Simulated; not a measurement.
# Si36C35 defect cell: relaxing the atoms and single point, part 2 of 2

Aim: for Si36C35 defect cell, 2 runs in a chain (relaxing the atoms and single point).

DFT PBE, scalar-relativistic, plane waves, PAW, and further levels as typed in the inputs.

## Step 3: Single point: HSE06

It takes the final geometry of step 2.

The input, input.yaml:

```yaml
crystal:
  lattice:
    - [9.2190000014, 0.0, 0.0]
    - [-4.6095000007, 7.9838881987, 0.0]
    - [0.0, 0.0, 10.053]
  atoms:
    - { symbol: Si, position: [0.23388275, 0.116941375, 0.9341269052] }
    - { symbol: Si, position: [0.1113871361, 0.2227742722, 0.4393400962] }
    - { symbol: Si, position: [0.0, 0.0, 0.6870539259] }
    - { symbol: Si, position: [0.0, 0.0, 0.2031410211] }
    - { symbol: Si, position: [0.222955124, 0.445910248, 0.936696668] }
    - { symbol: Si, position: [0.1114636224, 0.5557318112, 0.4380114612] }
    - { symbol: Si, position: [0.0014688878, 0.3349735503, 0.6872417805] }
    - { symbol: Si, position: [-0.001064925, 0.3340003763, 0.1890567553] }
    - { symbol: Si, position: [0.222955124, 0.777044876, 0.936696668] }
    - { symbol: Si, position: [0.1113871361, 0.8886128639, 0.4393400962] }
    - { symbol: Si, position: [0.0014688878, 0.6664953376, 0.6872417805] }
    - { symbol: Si, position: [-0.001064925, 0.6649346987, 0.1890567553] }
    - { symbol: Si, position: [0.5563002548, 0.1126005097, 0.9364280737] }
    - { symbol: Si, position: [0.4448912244, 0.2224456122, 0.4380405678] }
    - { symbol: Si, position: [0.3335046624, -0.0014688878, 0.6872417805] }
    - { symbol: Si, position: [0.3350653013, 0.001064925, 0.1890567553] }
    - { symbol: Si, position: [0.5563002548, 0.4436997452, 0.9364280737] }
    - { symbol: Si, position: [0.4442681888, 0.5557318112, 0.4380114612] }
    - { symbol: Si, position: [0.3335046624, 0.3349735503, 0.6872417805] }
    - { symbol: Si, position: [0.3350653013, 0.3340003763, 0.1890567553] }
    - { symbol: Si, position: [0.554089752, 0.777044876, 0.936696668] }
    - { symbol: Si, position: [0.4442681888, 0.8885363776, 0.4380114612] }
    - { symbol: Si, position: [0.3333333333, 0.6666666667, 0.687077911] }
    - { symbol: Si, position: [0.3333333333, 0.6666666667, 0.1882157057] }
    - { symbol: Si, position: [0.883058625, 0.116941375, 0.9341269052] }
    - { symbol: Si, position: [0.7775543878, 0.2224456122, 0.4380405678] }
    - { symbol: Si, position: [0.6650264497, -0.0014688878, 0.6872417805] }
    - { symbol: Si, position: [0.6659996237, 0.001064925, 0.1890567553] }
    - { symbol: Si, position: [0.8873994903, 0.4436997452, 0.9364280737] }
    - { symbol: Si, position: [0.7775543878, 0.5551087756, 0.4380405678] }
    - { symbol: Si, position: [0.6666666667, 0.3333333333, 0.6869009289] }
    - { symbol: Si, position: [0.6666666667, 0.3333333333, 0.1887073498] }
    - { symbol: Si, position: [0.883058625, 0.76611725, 0.9341269052] }
    - { symbol: Si, position: [0.7772257278, 0.8886128639, 0.4393400962] }
    - { symbol: Si, position: [0.6650264497, 0.6664953376, 0.6872417805] }
    - { symbol: Si, position: [0.6659996237, 0.6649346987, 0.1890567553] }
    - { symbol: C, position: [0.2211813562, 0.1105906781, 0.7501047141] }
    - { symbol: C, position: [0.1114833534, 0.2229667068, 0.2480717403] }
    - { symbol: C, position: [0.0, 0.0, 0.5001684758] }
    - { symbol: C, position: [0.2223854203, 0.4447708405, 0.7496386097] }
    - { symbol: C, position: [0.1112018088, 0.5556009044, 0.2497458798] }
    - { symbol: C, position: [-0.0001662475, 0.3330621849, 0.5000889694] }
    - { symbol: C, position: [0.001353861, 0.3330130265, 0.0012745618] }
    - { symbol: C, position: [0.2223854203, 0.7776145797, 0.7496386097] }
    - { symbol: C, position: [0.1114833534, 0.8885166466, 0.2480717403] }
    - { symbol: C, position: [-0.0001662475, 0.6667715676, 0.5000889694] }
    - { symbol: C, position: [0.001353861, 0.6683408346, 0.0012745618] }
    - { symbol: C, position: [0.5555199043, 0.1110398085, 0.7495051448] }
    - { symbol: C, position: [0.4445924924, 0.2222962462, 0.2498650862] }
    - { symbol: C, position: [0.3332284324, 0.0001662475, 0.5000889694] }
    - { symbol: C, position: [0.3316591654, -0.001353861, 0.0012745618] }
    - { symbol: C, position: [0.5555199043, 0.4444800957, 0.7495051448] }
    - { symbol: C, position: [0.4443990956, 0.5556009044, 0.2497458798] }
    - { symbol: C, position: [0.3332284324, 0.3330621849, 0.5000889694] }
    - { symbol: C, position: [0.3316591654, 0.3330130265, 0.0012745618] }
    - { symbol: C, position: [0.5552291595, 0.7776145797, 0.7496386097] }
    - { symbol: C, position: [0.4443990956, 0.8887981912, 0.2497458798] }
    - { symbol: C, position: [0.3333333333, 0.6666666667, 0.5001169059] }
    - { symbol: C, position: [0.3333333333, 0.6666666667, 0.0006743756] }
    - { symbol: C, position: [0.8894093219, 0.1105906781, 0.7501047141] }
    - { symbol: C, position: [0.7777037538, 0.2222962462, 0.2498650862] }
    - { symbol: C, position: [0.6669378151, 0.0001662475, 0.5000889694] }
    - { symbol: C, position: [0.6669869735, -0.001353861, 0.0012745618] }
    - { symbol: C, position: [0.8889601915, 0.4444800957, 0.7495051448] }
    - { symbol: C, position: [0.7777037538, 0.5554075076, 0.2498650862] }
    - { symbol: C, position: [0.6666666667, 0.3333333333, 0.5002566618] }
    - { symbol: C, position: [0.6666666667, 0.3333333333, 0.0005114455] }
    - { symbol: C, position: [0.8894093219, 0.7788186438, 0.7501047141] }
    - { symbol: C, position: [0.7770332932, 0.8885166466, 0.2480717403] }
    - { symbol: C, position: [0.6669378151, 0.6667715676, 0.5000889694] }
    - { symbol: C, position: [0.6669869735, 0.6683408346, 0.0012745618] }
total_charge: 2
scf:
  occupations: { method: gaussian, width: 0.02 }
output:
  forces: true
  stress: false
  eigenvalues: true
  charged_corrections: { epsilon: 9.9 }
kpoints:
  mp_grid: { grid: [2, 2, 2] }
hamiltonian:
  xc: hse06
```

The run is started by

```
dft run input.yaml --threads 8 --pin off --max-ram 32768MiB --backend cpu --events-out ev --progress --plain --runs-dir out
```

The program printed, cut to the lines that bear on the results:

```text
Warning: RAYON_NUM_THREADS=8 ignored (pool sized by the plan → 8); use --threads N
[...]
Pseudopotentials: kind: paw
Pseudopotential: Si, paw, valence charge 4, recommended cutoff 420 eV (normal), Si.paw
Pseudopotential: C, paw, valence charge 4, recommended cutoff 420 eV (normal), C.paw
Functional definition: HSE06
[...]
Crystal: 71 atoms, lattice volume = 739.936 Å³
Basis set: ecut = 420 eV, 14445 PW (Γ), exchange–correlation on 128×128×144 points (8 copies of the dense FFT grid, shifted against one another)
Bands: 212, of which v1, the nominal top of the filled ones, is band 141 counted from 1 (140 counted from 0)
Symmetry: 6 space group operations
Space group: P3m1 (ITA 156), of the structure as read, at distance tolerance 9.0e-5 Å
k-points: 4 of 8
[...]
SCF iter   1: F=—  HF=-31704.506577 eV  |F-HF|=—  |Δ(HF+E_count)|=         —  Δρ=7.11e-3  dr2=2.27e0  ethr=1.77e-3  ⟨swp⟩=12.5  Hψ=4831  notcnv=0
[...]
Free energy (F): -31726.488468 eV
Frozen-core exchange: fock
[...]
E sigma→0 (E₀):  -31726.488468 eV
Fermi energy:    9.971118 eV
[...]
--- Forces (eV/Å), atoms counted from 1 ---
  atom   1  Si     0.18348671     0.10593610    -0.08754798
  atom   2  Si     0.00000000     0.01279962     0.02970853
  atom   3  Si     0.00000000     0.00000000    -0.00195919
  atom   4  Si     0.00000000    -0.00000000     0.27649508
  atom   5  Si     0.00000000     0.00787088     0.00392955
  atom   6  Si    -0.00301065    -0.00173820     0.00192439
  atom   7  Si    -0.01137719     0.00351226    -0.00236243
  atom   8  Si    -0.00685171     0.01572133     0.01277711
[...]
--- Charged-cell corrections in eV (Makov–Payne, q = +2.000 e, ε = 9.900) ---
  F (periodic)     = -31726.488468  (uncorrected; the corrections below are reported, never added to it)
[...]
  F Makov-Payne    = -31725.576406  (F + E_corr1; no measured alignment; for a localised charge, not one spread in a band: unchecked)
--- Band table (eV) ---
[...]
```

Wall time 4 min (8 threads of Arm Neoverse V1, shared host); peak memory 12 GiB.

## Step 4: Summary of results

This closing draws on all 2 parts.

```
step  level  energy (eV)  gap on the mesh (eV)   time
   2    PBE   -31704.056                  1.44   51 s
   3  HSE06   -31726.488                  2.26  4 min
```

Totals of different systems or levels have different zeros; only balanced differences at one level mean anything.

The rows set the runs side by side; convergence of the settings was not tested in this session.
